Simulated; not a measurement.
# SiGeO4: the cell at several levels of theory, part 2 of 3

The system is SiGeO4 (tetragonal host), a generated structure that needn't be the ground state.

Plane waves. Earlier steps stand in the parts before.

## Step 3: Relaxing with r2SCAN

It starts from the cell of step 2.

input.yaml reads:

```yaml
crystal:
  lattice:
    - [2.9209521967, 0.0, 0.0]
    - [0.0, 2.9209521967, 0.0]
    - [0.0, 0.0, 9.4227574068]
  atoms:
    - { symbol: Si, position: [0.5, 0.5, 0.5] }
    - { symbol: Ge, position: [0.0, 0.0, 0.0] }
    - { symbol: O, position: [0.5, 0.0, 0.5862283352] }
    - { symbol: O, position: [0.0, 0.5, 0.8920840131] }
    - { symbol: O, position: [0.0, 0.5, 0.4137716648] }
    - { symbol: O, position: [0.5, 0.0, 0.1079159869] }
kpoints:
  mp_grid: { grid: [8, 8, 4] }
hamiltonian:
  xc: r2scan
scf:
  occupations: { method: fermi_dirac, width: 0.02 }
relax:
  f_tol: 0.005
  cell: {}
```

Started as:

```
$ dft run input.yaml --threads 4 --pin off --max-ram 6451MiB --backend cpu --events-out ev --progress --plain --runs-dir out
```

Log:

```text
Warning: RAYON_NUM_THREADS=4 ignored (pool sized by the plan → 4); use --threads N
Engine: dft, x86_64-unknown-linux-gnu
Pseudopotentials: kind: paw
Pseudopotential: Si, paw, valence charge 4, recommended cutoff 500 eV (meta_gga), Si.paw
Pseudopotential: Ge, paw, valence charge 14, recommended cutoff 500 eV (meta_gga), Ge.paw
Pseudopotential: O, paw, valence charge 6, recommended cutoff 500 eV (meta_gga), O.paw
Functional definition: r2SCAN
  parameter k0 = 0.174
  parameter k1 = 0.065
  parameter a1 = 4.9479
  exchange = r2scan_x(k0 = k0, k1 = k1, a1 = a1)
  correlation = r2scan_c
Crystal: 6 atoms, lattice volume = 80.395 Å³
Basis set: ecut = 500 eV, 2019 PW (Γ), exchange–correlation on 96×96×288 points (64 copies of the dense FFT grid, shifted against one another)
Bands: 27, of which v1, the nominal top of the filled ones, is band 21 counted from 1 (20 counted from 0)
Symmetry: 8 space group operations
Space group: P-4m2 (ITA 115), of the structure as read, at distance tolerance 4.3e-5 Å
k-points: 45 of 256 (time reversal used)
Non-local potential: Si, projectors of the file, l = 0: 2, l = 1: 2, l = 2: 2
Non-local potential: Ge, projectors of the file, l = 0: 2, l = 1: 2, l = 2: 3, l = 3: 1
Non-local potential: O, projectors of the file, l = 0: 2, l = 1: 2, l = 2: 1
PAW form: soft (Blöchl's): semilocal exchange-correlation on the pseudo side does not see the compensation charge
PAW frozen core: Si, regenerated for the run's functional (the file was generated under x = pbe(κ = 0.804, μ = 0.2195149727645171), c = pbe(β = 0.06672455060314922))
PAW frozen core: Ge, regenerated for the run's functional (the file was generated under x = pbe(κ = 0.804, μ = 0.2195149727645171), c = pbe(β = 0.06672455060314922))
PAW frozen core: O, regenerated for the run's functional (the file was generated under x = pbe(κ = 0.804, μ = 0.2195149727645171), c = pbe(β = 0.06672455060314922))
PAW one-centre angular grid: Si, 302 points (default); XC on 160 Gauss nodes
PAW one-centre angular grid: Ge, 590 points (default); XC on 160 Gauss nodes
PAW one-centre angular grid: O, 302 points (default); XC on 160 Gauss nodes
Initial density: superposition of atomic densities (neutral atoms: chi_scale 0, normalization atom), corrected by the library's trained network
Initial wavefunctions: pseudopotential atomic-orbital guess
Functional: x = r2scan, c = r2scan; τ floored in thin density (d = 2e-4 eV/Å³)
SCF iter   1: F=—  HF=-7218.742361 eV  |F-HF|=—  |Δ(HF+E_count)|=         —  Δρ=8.30e-3  dr2=5.74e-2  dr2_τ=3.77e-1  ethr=1.77e-3  ⟨swp⟩=6.7  Hψ=6071  notcnv=0
preconditioner: auto → Resta (q_TF=auto, 2.448 Å⁻¹)  ε∞=2.8  [insulator: Δε(μ)=3.863 eV  Ē_g=20.201 eV  σ=0.020 eV  W_gap=1.00  n_scr=18 (ndim 8)  ℏωp=26.8 eV  f_vac=0.193  D(μ)=0.00/eV (n_scr^D=0)  ε∞_Penn≈2.8]
SCF iter   2: F=—  HF=-7218.849941 eV  |F-HF|=—  |Δ(HF+E_count)|=   1.08e-1  Δρ=4.59e-3  dr2=1.61e-2  dr2_τ=1.04e-3  ethr=1.37e-4  ⟨swp⟩=3.0  Hψ=2898  notcnv=0  defer=64
SCF iter   3: F=—  HF=-7218.847109 eV  |F-HF|=—  |Δ(HF+E_count)|=   2.83e-3  Δρ=1.56e-3  dr2=2.12e-3  dr2_τ=1.02e-4  ethr=3.83e-5  ⟨swp⟩=2.1  Hψ=1866  notcnv=0  defer=19
automatic band count: iteration 3 solves 26 bands in place of 27: the levels show a gap, and the empty bands left out lie too high to hold charge; the band table lists the bands solved (type scf.n_extra_bands for more)
SCF iter   4: F=—  HF=-7218.846353 eV  |F-HF|=—  |Δ(HF+E_count)|=   7.56e-4  Δρ=5.34e-4  dr2=3.36e-4  dr2_τ=3.78e-5  ethr=5.05e-6  ⟨swp⟩=2.0  Hψ=2289  notcnv=0  defer=19
SCF iter   5: F=—  HF=-7218.846281 eV  |F-HF|=—  |Δ(HF+E_count)|=   7.15e-5  Δρ=2.27e-4  dr2=8.60e-5  dr2_τ=2.89e-6  ethr=7.99e-7  ⟨swp⟩=2.2  Hψ=2016  notcnv=0  defer=19
SCF iter   6: F=—  HF=-7218.846269 eV  |F-HF|=—  |Δ(HF+E_count)|=   1.17e-5  Δρ=9.48e-5  dr2=6.66e-6  dr2_τ=7.02e-7  ethr=2.05e-7  ⟨swp⟩=2.0  Hψ=1642  notcnv=0  defer=22
SCF iter   7: F=—  HF=-7218.846269 eV  |F-HF|=—  |Δ(HF+E_count)|=   2.35e-7  Δρ=2.99e-5  dr2=4.53e-7  dr2_τ=5.82e-8  ethr=1.59e-8  ⟨swp⟩=2.6  Hψ=2254  notcnv=0  defer=22
SCF iter   8: F=-7218.846269 eV  HF=-7218.846269 eV  |F-HF|=3.12e-8  |Δ(HF+E_count)|=   2.19e-7  Δρ=9.20e-6  dr2=7.92e-8  dr2_τ=6.15e-9  ethr=2.38e-10  ⟨swp⟩=5.0  Hψ=4551  notcnv=0
automatic band count: iteration 8 solves 25 bands in place of 26: the levels show a gap, and the empty bands left out lie too high to hold charge; the band table lists the bands solved (type scf.n_extra_bands for more)
SCF 1 converged in 8 iterations: F = -7218.846269 eV  dr2 = 7.92e-8
relax step   1: F+E_penalty+E_count = -7218.84626936 eV  Δ(F+E_penalty+E_count) = +0.000e0 eV  max|allowed force component| = 6.862e-1 eV/Å  Δτ_max = 0.0000 Å  P = -5.983 GPa  Ω = 80.395 Å³  (8 SCF iters, dr2 threshold 1.00e-7 eV, accepted)
Crystal: 6 atoms, lattice volume = 76.590 Å³
Basis set: ecut = 500 eV, 1969 PW (Γ), exchange–correlation on 96×96×288 points (64 copies of the dense FFT grid, shifted against one another)
Initial density: handed on by an earlier stage of this run
Initial wavefunctions: those handed on with the density
iter 1 solved again at ethr=4.44e-5 eV; its pass at ethr=3.10e-3 eV (dr2=1.86e-2 eV) is discarded
SCF iter   1: F=—  HF=-7219.047890 eV  |F-HF|=—  |Δ(HF+E_count)|=         —  Δρ=6.04e-3  dr2=1.87e-2  dr2_τ=1.72e-1  ethr=4.44e-5  ⟨swp⟩=1.2  Hψ=6472  notcnv=0
automatic band count: iteration 1 solves 25 bands in place of 27: the levels show a gap, and the empty bands left out lie too high to hold charge; the band table lists the bands solved (type scf.n_extra_bands for more)
preconditioner: auto → Resta (q_TF=auto, 2.468 Å⁻¹)  ε∞=3.0  [insulator: Δε(μ)=3.580 eV  Ē_g=19.362 eV  σ=0.020 eV  W_gap=1.00  n_scr=18 (ndim 8)  ℏωp=27.5 eV  f_vac=0.155  D(μ)=0.00/eV (n_scr^D=0)  ε∞_Penn≈3.0]
SCF iter   2: F=—  HF=-7218.910279 eV  |F-HF|=—  |Δ(HF+E_count)|=   1.38e-1  Δρ=3.41e-3  dr2=4.68e-3  dr2_τ=3.76e-4  ethr=4.44e-5  ⟨swp⟩=3.0  Hψ=2196  notcnv=0
SCF iter   3: F=—  HF=-7218.911244 eV  |F-HF|=—  |Δ(HF+E_count)|=   9.64e-4  Δρ=1.02e-3  dr2=6.32e-4  dr2_τ=6.22e-5  ethr=1.12e-5  ⟨swp⟩=2.1  Hψ=1756  notcnv=0
SCF iter   4: F=—  HF=-7218.911295 eV  |F-HF|=—  |Δ(HF+E_count)|=   5.11e-5  Δρ=2.96e-4  dr2=6.83e-5  dr2_τ=1.16e-5  ethr=1.50e-6  ⟨swp⟩=2.0  Hψ=2177  notcnv=0
SCF iter   5: F=—  HF=-7218.911301 eV  |F-HF|=—  |Δ(HF+E_count)|=   6.43e-6  Δρ=1.38e-4  dr2=1.01e-5  dr2_τ=7.92e-7  ethr=1.63e-7  ⟨swp⟩=2.0  Hψ=2020  notcnv=0
SCF iter   6: F=—  HF=-7218.911305 eV  |F-HF|=—  |Δ(HF+E_count)|=   4.22e-6  Δρ=3.03e-5  dr2=7.31e-7  dr2_τ=5.51e-8  ethr=2.42e-8  ⟨swp⟩=2.0  Hψ=1864  notcnv=0
SCF iter   7: F=-7218.911305 eV  HF=-7218.911305 eV  |F-HF|=1.29e-8  |Δ(HF+E_count)|=   8.16e-8  Δρ=1.04e-5  dr2=9.61e-8  dr2_τ=5.48e-9  ethr=1.43e-9  ⟨swp⟩=4.3  Hψ=3905  notcnv=0
SCF 2 converged in 7 iterations: F = -7218.911305 eV  dr2 = 9.61e-8
relax step   2: F+E_penalty+E_count = -7218.91130520 eV  Δ(F+E_penalty+E_count) = -6.504e-2 eV  max|allowed force component| = 3.543e-1 eV/Å  Δτ_max = 0.0280 Å  P = -3.100 GPa  Ω = 76.590 Å³  energy of the carried Pulay correction = +1.926e-3 eV  (7 SCF iters, dr2 threshold 6.00e-7 eV, accepted)
Crystal: 6 atoms, lattice volume = 71.993 Å³
Basis set: ecut = 500 eV, 1831 PW (Γ), exchange–correlation on 96×96×288 points (64 copies of the dense FFT grid, shifted against one another)
iter 1 solved again at ethr=7.52e-5 eV; its pass at ethr=3.10e-3 eV (dr2=3.16e-2 eV) is discarded
SCF iter   1: F=—  HF=-7219.172324 eV  |F-HF|=—  |Δ(HF+E_count)|=         —  Δρ=8.32e-3  dr2=3.17e-2  dr2_τ=2.97e-1  ethr=7.52e-5  ⟨swp⟩=1.5  Hψ=6467  notcnv=0
automatic band count: iteration 1 solves 25 bands in place of 27: the levels show a gap, and the empty bands left out lie too high to hold charge; the band table lists the bands solved (type scf.n_extra_bands for more)
preconditioner: auto → Resta (q_TF=auto, 2.494 Å⁻¹)  ε∞=3.1  [insulator: Δε(μ)=3.763 eV  Ē_g=19.598 eV  σ=0.020 eV  W_gap=1.00  n_scr=18 (ndim 8)  ℏωp=28.4 eV  f_vac=0.087  D(μ)=0.00/eV (n_scr^D=0)  ε∞_Penn≈3.1]
SCF iter   2: F=—  HF=-7218.951923 eV  |F-HF|=—  |Δ(HF+E_count)|=   2.20e-1  Δρ=4.63e-3  dr2=7.96e-3  dr2_τ=6.53e-4  ethr=7.52e-5  ⟨swp⟩=3.0  Hψ=2201  notcnv=0
SCF iter   3: F=—  HF=-7218.953765 eV  |F-HF|=—  |Δ(HF+E_count)|=   1.84e-3  Δρ=1.29e-3  dr2=8.88e-4  dr2_τ=8.57e-5  ethr=1.90e-5  ⟨swp⟩=2.4  Hψ=1747  notcnv=0
SCF iter   4: F=—  HF=-7218.953920 eV  |F-HF|=—  |Δ(HF+E_count)|=   1.55e-4  Δρ=4.12e-4  dr2=1.05e-4  dr2_τ=1.89e-5  ethr=2.11e-6  ⟨swp⟩=2.0  Hψ=2214  notcnv=0
SCF iter   5: F=—  HF=-7218.953919 eV  |F-HF|=—  |Δ(HF+E_count)|=   1.25e-6  Δρ=1.70e-4  dr2=1.16e-5  dr2_τ=1.24e-6  ethr=2.50e-7  ⟨swp⟩=2.0  Hψ=2020  notcnv=0
SCF iter   6: F=—  HF=-7218.953925 eV  |F-HF|=—  |Δ(HF+E_count)|=   6.06e-6  Δρ=3.52e-5  dr2=7.57e-7  dr2_τ=6.81e-8  ethr=2.76e-8  ⟨swp⟩=2.0  Hψ=1912  notcnv=0
SCF iter   7: F=-7218.953925 eV  HF=-7218.953925 eV  |F-HF|=5.24e-9  |Δ(HF+E_count)|=   9.54e-8  Δρ=1.04e-5  dr2=8.86e-8  dr2_τ=5.67e-9  ethr=1.43e-9  ⟨swp⟩=4.1  Hψ=3902  notcnv=0
SCF 3 converged in 7 iterations: F = -7218.953925 eV  dr2 = 8.86e-8
relax step   3: F+E_penalty+E_count = -7218.95392515 eV  Δ(F+E_penalty+E_count) = -4.262e-2 eV  max|allowed force component| = 7.874e-2 eV/Å  Δτ_max = 0.0381 Å  P = +0.772 GPa  Ω = 71.993 Å³  energy of the carried Pulay correction = +4.382e-3 eV  (7 SCF iters, dr2 threshold 6.00e-7 eV, accepted)
[... 13 lines left out ...]
relax step   4: F+E_penalty+E_count = -7218.96477185 eV  Δ(F+E_penalty+E_count) = -1.085e-2 eV  max|allowed force component| = 2.540e-1 eV/Å  Δτ_max = 0.0481 Å  P = +3.256 GPa  Ω = 68.080 Å³  energy of the carried Pulay correction = +6.592e-3 eV  (7 SCF iters, dr2 threshold 6.00e-7 eV, accepted)
[... 11 lines left out ...]
relax step   5: F+E_penalty+E_count = -7218.97249161 eV  Δ(F+E_penalty+E_count) = -7.720e-3 eV  max|allowed force component| = 1.160e-1 eV/Å  Δτ_max = 0.0044 Å  P = +1.449 GPa  Ω = 68.913 Å³  energy of the carried Pulay correction = +6.112e-3 eV  (5 SCF iters, dr2 threshold 6.00e-7 eV, accepted)
[... 12 lines left out ...]
relax step   6: F+E_penalty+E_count = -7218.97527404 eV  Δ(F+E_penalty+E_count) = -2.782e-3 eV  max|allowed force component| = 2.102e-1 eV/Å  Δτ_max = 0.0143 Å  P = +0.232 GPa  Ω = 68.472 Å³  energy of the carried Pulay correction = +6.365e-3 eV  (6 SCF iters, dr2 threshold 6.00e-7 eV, accepted)
[... 11 lines left out ...]
relax step   7: F+E_penalty+E_count = -7218.97886370 eV  Δ(F+E_penalty+E_count) = -3.590e-3 eV  max|allowed force component| = 3.663e-2 eV/Å  Δτ_max = 0.0133 Å  P = +0.125 GPa  Ω = 68.239 Å³  energy of the carried Pulay correction = +6.500e-3 eV  (5 SCF iters, dr2 threshold 6.00e-7 eV, accepted)
[... 10 lines left out ...]
relax step   8: F+E_penalty+E_count = -7218.97897040 eV  Δ(F+E_penalty+E_count) = -1.067e-4 eV  max|allowed force component| = 1.266e-3 eV/Å  Δτ_max = 0.0029 Å  P = -0.002 GPa  Ω = 68.180 Å³  energy of the carried Pulay correction = +6.534e-3 eV  (5 SCF iters, dr2 threshold 8.39e-8 eV, accepted)
Basis set: ecut = 500 eV, 1733 PW (Γ), exchange–correlation on 96×96×240 points (64 copies of the dense FFT grid, shifted against one another)
Initial wavefunctions: pseudopotential atomic-orbital guess (no wavefunctions were taken with the density)
iter 1 solved again at ethr=2.29e-7 eV; its pass at ethr=3.10e-3 eV (dr2=9.62e-5 eV) is discarded
SCF iter   1: F=—  HF=-7218.971173 eV  |F-HF|=—  |Δ(HF+E_count)|=         —  Δρ=6.36e-4  dr2=2.49e-5  dr2_τ=1.61e-4  ethr=2.29e-7  ⟨swp⟩=3.0  Hψ=9230  notcnv=0
preconditioner: auto → Resta (q_TF=auto, 2.517 Å⁻¹)  ε∞=3.0  [insulator: Δε(μ)=3.780 eV  Ē_g=20.663 eV  σ=0.020 eV  W_gap=1.00  n_scr=18 (ndim 8)  ℏωp=29.1 eV  f_vac=0.029  D(μ)=0.00/eV (n_scr^D=0)  ε∞_Penn≈3.0]
SCF iter   2: F=—  HF=-7218.971245 eV  |F-HF|=—  |Δ(HF+E_count)|=   7.26e-5  Δρ=3.27e-4  dr2=6.92e-6  dr2_τ=1.19e-5  ethr=5.92e-8  ⟨swp⟩=2.0  Hψ=2160  notcnv=0
SCF iter   3: F=—  HF=-7218.971270 eV  |F-HF|=—  |Δ(HF+E_count)|=   2.47e-5  Δρ=3.48e-5  dr2=1.15e-7  dr2_τ=1.45e-7  ethr=1.65e-8  ⟨swp⟩=2.0  Hψ=1884  notcnv=0
SCF iter   4: F=—  HF=-7218.971271 eV  |F-HF|=—  |Δ(HF+E_count)|=   5.60e-7  Δρ=5.19e-6  dr2=7.14e-9  dr2_τ=2.03e-9  ethr=2.74e-10  ⟨swp⟩=2.0  Hψ=2160  notcnv=0
SCF iter   5: F=—  HF=-7218.971271 eV  |F-HF|=—  |Δ(HF+E_count)|=   6.58e-9  Δρ=1.72e-6  dr2=9.94e-10  dr2_τ=2.08e-10  ethr=1.70e-11  ⟨swp⟩=2.0  Hψ=1986  notcnv=0
SCF iter   6: F=-7218.971271 eV  HF=-7218.971271 eV  |F-HF|=1.46e-11  |Δ(HF+E_count)|=  5.22e-10  Δρ=3.17e-7  dr2=4.59e-11  dr2_τ=7.86e-12  ethr=1.00e-12  ⟨swp⟩=3.3  Hψ=5002  notcnv=0
SCF 9 converged in 6 iterations: F = -7218.971271 eV  dr2 = 4.59e-11
relax step   9: F+E_penalty+E_count = -7218.97127056 eV  Δ(F+E_penalty+E_count) = +7.700e-3 eV  max|allowed force component| = 3.498e-3 eV/Å  Δτ_max = 0.0000 Å  P = +0.033 GPa  Ω = 68.180 Å³  stress off target by 4.44e-2 GPa  SCF on the basis re-selected at this cell (its energy is not comparable with the rows above)  (6 SCF iters)
basis re-selected at this cell: Δ(F+E_penalty+E_count) = +7.700e-3 eV, ΔP = +0.035 GPa vs the last step (what re-selecting the basis moved, of the pressure what is left beyond the Pulay correction that the steps carried, after the strain that the cell walked since its last selection, with what the two solves' SCF thresholds leave and, on support functions, any second-order correction that the steps lacked; it is no measure of the basis error at this ecutwfc). The dense FFT grid was sized anew with the basis: this SCF ran on 24×24×60 points, the steps before it on 24×24×72, so part of this shift can come from that change (see relax.cell in the input reference). This SCF's stress stands 4.44e-2 GPa from its target on what of the cell is left free (relax.cell.stress_tol is 5.00e-2 GPa) and its largest allowed force component is 3.50e-3 eV/Å (relax.f_tol is 5.00e-3 eV/Å): within both
SCF converged after 6 iterations
Free energy (F): -7218.971271 eV
Harris-Foulkes:  -7218.971271 eV  (|F-HF|=1.46e-11)
Internal energy: -7218.971271 eV  (E = F + TS)
E sigma→0 (E₀):  -7218.971271 eV
Fermi energy:    6.821141 eV
--- Per-component energies (eV) ---
  E_band       = -265.645642
  E_kinetic    = 868.222117
  E_local      = -4680.271609  (includes V_loc(G=0)·N_el)
  E_nonlocal   = 639.709294
  E_hartree    = 1952.171717
  E_xc         = -414.928972
  E_vxc        = -542.930635  (∫ρ·V_xc dr)
  E_paw        = -3201.807327  (= ΣΔE_a)
  E_vpaw       = -488.751491  (= ΣTr[D̂ρ^β])
  E_aug_tail   = 0.004050  (compensation charges beyond the density's cutoff)
  E_vtau       = 34.029284  (kinetic-family band-sum trace: ∫τ·v_τ [+ j·A + Jᵃ·Aᵃ] dr)
  E_ewald      = -2380.780577
  E_core_change = -1.289962  (= ΣΔE_core)
  E_smearing   = -0.000000  (= −TS)
  E_closure    = 0.000000  (closes the sum)
  Σ components = -7218.971271   (vs F -7218.971271, Δ=0.00e0)
--- Forces (eV/Å), atoms counted from 1 ---
  atom   1  Si     0.00000000    -0.00000000     0.00000000
  atom   2  Ge    -0.00000000     0.00000000    -0.00000000
  atom   3  O     -0.00000000     0.00000000    -0.00142095
  atom   4  O      0.00000000    -0.00000000    -0.00349784
  atom   5  O     -0.00000000     0.00000000     0.00142095
  atom   6  O      0.00000000    -0.00000000     0.00349784
  max |Σ_I F_I| component: 5.55e-16 eV/Å
--- Stress (GPa, compression-positive) ---
        0.044446      -0.000000      -0.000000
       -0.000000       0.044446      -0.000000
       -0.000000      -0.000000       0.009701
  P = ⅓ Tr σ = 0.0329 GPa (0.329 kbar)
--- Relaxed structure (8 steps of the walk, 8 accepted, 1 SCFs on fresh bases) ---
  F+E_penalty+E_count = -7218.97127056 eV   max|allowed force component| = 3.498e-3 eV/Å   (the final SCF, on the basis selected at the relaxed cell)
  cell:  # Å, volume = 68.1800 Å³
    - [2.91220107773722, 3.910304281585216e-33, 1.1175103879733252e-17]
    - [4.3339205787569474e-33, 2.91220107773722, -1.1730912844755648e-32]
    - [3.6049988415928534e-17, -3.784298353849419e-32, 8.039228468896997]
  atoms:
    - { symbol: Si, position: [0.5000000000000001, 0.5000000000000001, 0.5] }
    - { symbol: Ge, position: [2.3387695336546407e-32, 4.2198402486708905e-33, -1.553338231757092e-19] }
    - { symbol: O, position: [0.5000000000000001, -1.3684555315672042e-48, 0.5980983542593002] }
    - { symbol: O, position: [1.239502232247979e-18, 0.5000000000000001, 0.8782405893124537] }
    - { symbol: O, position: [1.0628089803957184e-18, 0.5000000000000001, 0.40190164574069975] }
    - { symbol: O, position: [0.5000000000000001, 4.219840248670891e-33, 0.12175941068754614] }
```

Run time: 30 s. Hardware: 4 threads of AMD EPYC 7R43 (Zen 3), shared host; peak memory 0.61 GiB.

The steps:

```
step  energy change (meV/atom)  largest force (eV/Å)  pressure (GPa)  volume (Å³/atom)
   1                       0.0                0.6862           -5.98            13.399
   2                     -10.8                0.3543           -3.10            12.765
   3                     -17.9                0.0787            0.77            11.999
   4                     -19.8                0.2540            3.26            11.347
   5                     -21.0                0.1160            1.45            11.486
   6                     -21.5                0.2102            0.23            11.412
   7                     -22.1                0.0366            0.13            11.373
   8                     -22.1                0.0013            0.00            11.363
   9                     -20.8                0.0035            0.03            11.363
```

Step 9 solves the same cell on a plane-wave basis chosen anew, so the energy can jump there without a move.

The table lists every geometry solved, with passes on a fresh basis, whose energies don't compare exactly with the rows above.

```
                       before   after    change
                a (Å)   2.921   2.912   -0.30 %
                c (Å)   9.423   8.039  -14.68 %
     volume (Å³/atom)  13.399  11.363  -15.19 %
shortest distance (Å)   1.671   1.656   -0.92 %
          space group   P-4m2   P-4m2      same
```

(Continued in part 3 of 3.)
